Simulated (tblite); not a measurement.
# CH7FN2Si (SMILES N[SiH](N)CF): IPEA1-xTB

What is the energy change on altering one bond length of CH7FN2Si at IPEA1-xTB? The job is set up through a Python script.

The results are computed with tblite 0.8.0.

30 further runs of the same task are left out: 30 set aside as unsound or not needed.

**1. The structure to begin with**

CH7FN2Si: 12 atoms, total charge 0, spin state singlet. As SMILES, `N[SiH](N)CF`. The coordinates come from a GFN2-xTB relaxation. This is one conformer, not always the lowest.

Bond lengths: N1–Si2 1.728 Å, Si2–N3 1.721 Å, Si2–C4 1.924 Å, C4–F5 1.386 Å, N1–H6 1.008 Å, N1–H7 1.008 Å, Si2–H8 1.459 Å, N3–H9 1.006 Å, N3–H10 1.007 Å, C4–H11 1.094 Å, C4–H12 1.091 Å. Some angles: N1–Si2–N3 113.9°, N1–Si2–C4 113.7°, N3–Si2–C4 103.8°, Si2–C4–F5 110.0°, N1–Si2–H8 106.0°, N3–Si2–H8 108.8°, C4–Si2–H8 110.6°, Si2–N1–H6 119.7°, Si2–N1–H7 118.2°, Si2–N3–H9 118.0°.

**2. Energy and gradient at IPEA1-xTB**

The input, run.py:

```python
"""IPEA1-xTB energy and gradient"""
import json
import numpy as np
from tblite.interface import Calculator

symbols = ["N", "Si", "N", "C", "F", "H", "H", "H", "H", "H", "H", "H"]
numbers = np.array([7, 14, 7, 6, 9, 1, 1, 1, 1, 1, 1, 1])
positions = np.array([  # bohr
    [-1.556756, 2.183295, 2.045685],
    [0.630923, 0.850433, 0.022015],
    [2.807358, -1.056697, 1.504222],
    [-0.841571, -1.310620, -2.503868],
    [-2.879451, -0.111380, -3.631581],
    [-2.411234, 1.099046, 3.359291],
    [-2.818904, 3.413412, 1.322695],
    [1.956018, 2.959689, -1.159574],
    [3.836976, -0.306060, 2.914978],
    [2.394491, -2.872289, 1.896340],
    [-1.585631, -3.081690, -1.740154],
    [0.467783, -1.767140, -4.030049],
])

xtb = Calculator("IPEA1-xTB", numbers, positions, charge=0, uhf=0)
xtb.set("accuracy", 0.1)
xtb.add("spin-polarization", 1.0)
wfn = xtb.singlepoint()

print(f"total energy: {wfn.get('energy') * 627.5095:.8f} kcal/mol")
eps = np.atleast_2d(wfn.get("orbital-energies")) * 27.211386
occ = np.atleast_2d(wfn.get("orbital-occupations"))
filled = occ.sum(axis=0) if eps.shape[0] == 1 else occ[0]
homo = np.nonzero(filled > 0.5)[0].max()
print(f"HOMO {eps[0, homo]:.4f} eV")
if homo + 1 < eps.shape[1]:
    print(f"LUMO {eps[0, homo + 1]:.4f} eV, gap {eps[0, homo + 1] - eps[0, homo]:.4f} eV")
mu = wfn.get("dipole") * 2.541746
print(f"|mu|: {np.linalg.norm(mu):.4f} D, components " + " ".join(f"{c:.4f}" for c in mu))
q = wfn.get("charges")
g = wfn.get("gradient")
print("atom     charge      dE/dx        dE/dy        dE/dz   (Eh/bohr)")
for i, s in enumerate(symbols):
    print(f"{s:<2}{i + 1:<3} {q[i]:9.4f} {g[i, 0]:12.7f} {g[i, 1]:12.7f} {g[i, 2]:12.7f}")
print(f"gradient norm {np.linalg.norm(g):.6f} Eh/bohr")
out = {k: np.asarray(wfn.get(k)).tolist() for k in ("energy", "gradient", "charges", "dipole", "orbital-energies", "orbital-occupations")}
out.update(symbols=symbols, positions=(positions * 0.529177210903).tolist())
json.dump(out, open("results.json", "w"))
```

On the command line:

```bash
$ python run.py
```

Log:

```text
------------------------------------------------------------
  cycle        total energy    energy error   density error
------------------------------------------------------------
      1     -21.03478974053  -2.1261797E+01   3.9848574E-01
      2     -21.32765610385  -2.9286636E-01   1.9962282E-01
      3     -21.33118932960  -3.5332257E-03   1.2046868E-01
      4     -21.38191158779  -5.0722258E-02   1.5654336E-02
      5     -21.38313165111  -1.2200633E-03   6.6217474E-03
      6     -21.38350056909  -3.6891798E-04   1.1458632E-03
      7     -21.38350722133  -6.6522410E-06   3.6640620E-04
      8     -21.38350800691  -7.8557137E-07   1.3382742E-04
      9     -21.38350803447  -2.7564980E-08   6.0214220E-05
     10     -21.38350805819  -2.3719444E-08   1.3341698E-05
     11     -21.38350805868  -4.9423576E-10   3.9183421E-06
     12     -21.38350805880  -1.1144508E-10   1.6170243E-06
------------------------------------------------------------

 total:                                   0.013 sec
total energy: -13418.35445022 kcal/mol
HOMO -11.1617 eV
LUMO -5.6130 eV, gap 5.5487 eV
|mu|: 3.8707 D, components 0.4903 -1.9633 3.2996
atom     charge      dE/dx        dE/dy        dE/dz   (Eh/bohr)
N 1     -0.3446   -0.0151872    0.0175564    0.0251890
Si2      0.2103   -0.0111716   -0.0138383    0.0029995
N 3     -0.3445    0.0295478   -0.0194694    0.0072047
C 4      0.0248   -0.0119919   -0.0030417   -0.0098463
F 5     -0.2255    0.0092330   -0.0077915    0.0021424
H 6      0.1673    0.0063616   -0.0017063   -0.0126721
H 7      0.1611    0.0088082   -0.0109111   -0.0047014
H 8     -0.0589    0.0071277    0.0111511   -0.0069836
H 9      0.1714   -0.0153521    0.0021340   -0.0091580
H 10     0.1730   -0.0074689    0.0134192   -0.0019111
H 11     0.0341   -0.0006921    0.0054880    0.0027114
H 12     0.0315    0.0007857    0.0070096    0.0050256
gradient norm 0.067279 Eh/bohr
```

It took 0.17 s on 1 thread of Intel Xeon at 2.70GHz, shared host.

**3. The distorted shape, same level**

The input, xtb_job.py:

```python
import json
import numpy as np
from tblite.interface import Calculator

symbols = ["N", "Si", "N", "C", "F", "H", "H", "H", "H", "H", "H", "H"]
numbers = np.array([7, 14, 7, 6, 9, 1, 1, 1, 1, 1, 1, 1])
positions = np.array([  # bohr
    [-1.711240, 2.070669, 1.834017],
    [0.476440, 0.737808, -0.189653],
    [2.652875, -1.169323, 1.292554],
    [-0.996054, -1.423245, -2.715536],
    [-3.033935, -0.224006, -3.843249],
    [-2.565717, 0.986420, 3.147622],
    [-2.973388, 3.300787, 1.111027],
    [1.801534, 2.847063, -1.371242],
    [3.836976, -0.306060, 2.914978],
    [2.240008, -2.984915, 1.684672],
    [-1.740115, -3.194316, -1.951823],
    [0.313300, -1.879765, -4.241717],
])

tb = Calculator("IPEA1-xTB", numbers, positions, charge=0, uhf=0)
tb.set("verbosity", 0)
tb.set("accuracy", 0.1)
tb.add("spin-polarization", 1.0)
result = tb.singlepoint()

print(f"total energy: {result.get('energy') * 627.5095:.8f} kcal/mol")
eps = np.atleast_2d(result.get("orbital-energies")) * 27.211386
occ = np.atleast_2d(result.get("orbital-occupations"))
filled = occ.sum(axis=0) if eps.shape[0] == 1 else occ[0]
homo = np.nonzero(filled > 0.5)[0].max()
print("  MO   occupation   energy/eV")
for i in range(max(0, homo - 4), min(eps.shape[1], homo + 5)):
    print(f"{i + 1:4d} {filled[i]:10.4f} {eps[0, i]:12.4f}")
mu = result.get("dipole") * 2.541746
print(f"|mu|: {np.linalg.norm(mu):.4f} D, components " + " ".join(f"{c:.4f}" for c in mu))
q = result.get("charges")
g = result.get("gradient")
print("atom     charge      dE/dx        dE/dy        dE/dz   (Eh/bohr)")
for i, s in enumerate(symbols):
    print(f"{s:<2}{i + 1:<3} {q[i]:9.4f} {g[i, 0]:12.7f} {g[i, 1]:12.7f} {g[i, 2]:12.7f}")
print(f"gradient norm {np.linalg.norm(g):.6f} Eh/bohr")
out = {k: np.asarray(result.get(k)).tolist() for k in ("energy", "gradient", "charges", "dipole", "orbital-energies", "orbital-occupations")}
out.update(symbols=symbols, positions=(positions * 0.529177210903).tolist())
json.dump(out, open("results.json", "w"))
```

On the command line:

```bash
$ python xtb_job.py
```

Log:

```text
total energy: -13409.98161614 kcal/mol
  MO   occupation   energy/eV
  12     1.0000     -13.0610
  13     1.0000     -12.8412
  14     1.0000     -12.0635
  15     1.0000     -11.8417
  16     1.0000     -11.1541
  17     0.0000      -5.6245
  18     0.0000      -4.8800
  19     0.0000      -4.5877
  20     0.0000      -2.8050
|mu|: 3.8387 D, components 0.4259 -1.9846 3.2582
atom     charge      dE/dx        dE/dy        dE/dz   (Eh/bohr)
N 1     -0.3447   -0.0150469    0.0174693    0.0251327
Si2      0.2099   -0.0132427   -0.0148520    0.0005366
N 3     -0.3363   -0.0249254   -0.0577640   -0.0633736
C 4      0.0256   -0.0119071   -0.0024320   -0.0096336
F 5     -0.2251    0.0087624   -0.0077131    0.0017665
H 6      0.1665    0.0063666   -0.0016860   -0.0126224
H 7      0.1607    0.0087153   -0.0108533   -0.0047021
H 8     -0.0603    0.0071446    0.0111670   -0.0069623
H 9      0.1660    0.0440344    0.0430890    0.0672541
H 10     0.1723   -0.0100505    0.0112837   -0.0051017
H 11     0.0341   -0.0006964    0.0053747    0.0027969
H 12     0.0314    0.0008457    0.0069167    0.0049089
gradient norm 0.138706 Eh/bohr
```

Wall time 0.16 s (1 thread of Intel Xeon at 2.70GHz, shared host).

**4. Outcome**

At IPEA1-xTB:

| quantity | value |
| --- | --- |
| first shape: total energy | -21.38351 Eh |
| first shape: dipole moment | 3.87 D |
| first shape: HOMO energy | -11.16 eV |
| first shape: LUMO energy | -5.61 eV |
| first shape: HOMO–LUMO gap | 5.55 eV |
| first shape: largest force on an atom | 1.857 eV/Å |
| distorted shape: total energy | -21.37017 Eh |
| distorted shape: dipole moment | 3.84 D |
| distorted shape: HOMO energy | -11.15 eV |
| distorted shape: LUMO energy | -5.62 eV |
| distorted shape: HOMO–LUMO gap | 5.53 eV |
| distorted shape: largest force on an atom | 4.690 eV/Å |
| energy change with the N3–H9 bond stretched from 1.006 to 1.157 Å | 0.363 eV |

With the N3–H9 bond stretched from 1.006 to 1.157 Å the energy rises by 0.36 eV (8.4 kcal/mol). The first shape isn't relaxed at this level, so the change isn't measured from a minimum. The largest force (first shape) is 1.86 eV/Å: the shape isn't a stationary point for this species at this level. Mulliken charges (first shape) run from -0.34 on N1 to +0.21 on Si2. Mulliken charges (distorted shape) run from -0.34 on N1 to +0.21 on Si2.
